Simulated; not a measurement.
# C2H7AlS: the cost of one run

Method: the settings change from run to run; program: unnamed code, Gaussian basis.

## 1. The geometry

The geometry comes from an earlier relaxation with PBE0-D4 in a triple-zeta def2 set; it is a stationary point, not always the lowest conformer.

SMILES `[CH3][AlH][CH2]S`, 11 atoms, charge 0, spin multiplicity 1.

Atoms are counted from 1 here; the program's logs count them from 0.

Bond lengths: C1–Al2 1.952 Å, C1–H5 1.094 Å, C1–H6 1.095 Å, C1–H7 1.094 Å, Al2–C3 1.960 Å, Al2–H8 1.590 Å, C3–S4 1.857 Å, C3–H9 1.091 Å, C3–H10 1.087 Å, S4–H11 1.344 Å. Angles: Al2–C1–H5 111.7°, Al2–C1–H6 110.8°, Al2–C1–H7 112.0°, H5–C1–H6 106.9°, H5–C1–H7 107.9°, H6–C1–H7 107.3°, C1–Al2–C3 119.5°, C1–Al2–H8 124.3°, C3–Al2–H8 116.1°, Al2–C3–S4 81.8°, Al2–C3–H9 116.9°, Al2–C3–H10 127.2°, S4–C3–H9 104.5°, S4–C3–H10 109.8°, H9–C3–H10 109.7°, C3–S4–H11 97.3°.

## 2. PBEsol/aug-pcseg-2

Options: coordinates scaled by 0.96, a grid of angular degree 23, D4 dispersion.

Input file in.yaml:

```yaml
crystal:
  periodic: [false, false, false]
  atoms:
    - {symbol: C, position_ang: [-0.934640, 1.500918, -0.477521]}
    - {symbol: Al, position_ang: [-0.600375, -0.223969, 0.175249]}
    - {symbol: C, position_ang: [1.106248, -0.647102, 0.844252]}
    - {symbol: S, position_ang: [1.318633, -1.277244, -0.809451]}
    - {symbol: H, position_ang: [-1.530575, 1.480679, -1.341530]}
    - {symbol: H, position_ang: [-1.449606, 2.076250, 0.236422]}
    - {symbol: H, position_ang: [-0.048014, 2.012867, -0.709663]}
    - {symbol: H, position_ang: [-1.654587, -1.323189, 0.281968]}
    - {symbol: H, position_ang: [1.794353, 0.138654, 0.916098]}
    - {symbol: H, position_ang: [1.345283, -1.388028, 1.538875]}
    - {symbol: H, position_ang: [0.716063, -2.404556, -0.634924]}
basis:
  gaussian: {orbitals: aug-pcseg-2, final_grid: {core_spheres: 8, valence_spheres: 7, degree: 23}}
hamiltonian: {xc: {name: PBEsol}, dispersion: d4}
```

The run is started by

```sh
$ dft run in.yaml --threads 2 --pin off --events-out ev --progress --plain --max-ram 4352MiB
```

**Question.** How long does this run take on 2 threads of Arm Neoverse V1, shared host, and how much memory does it need?

About 5.5 s, with a peak of 0.56 GiB.
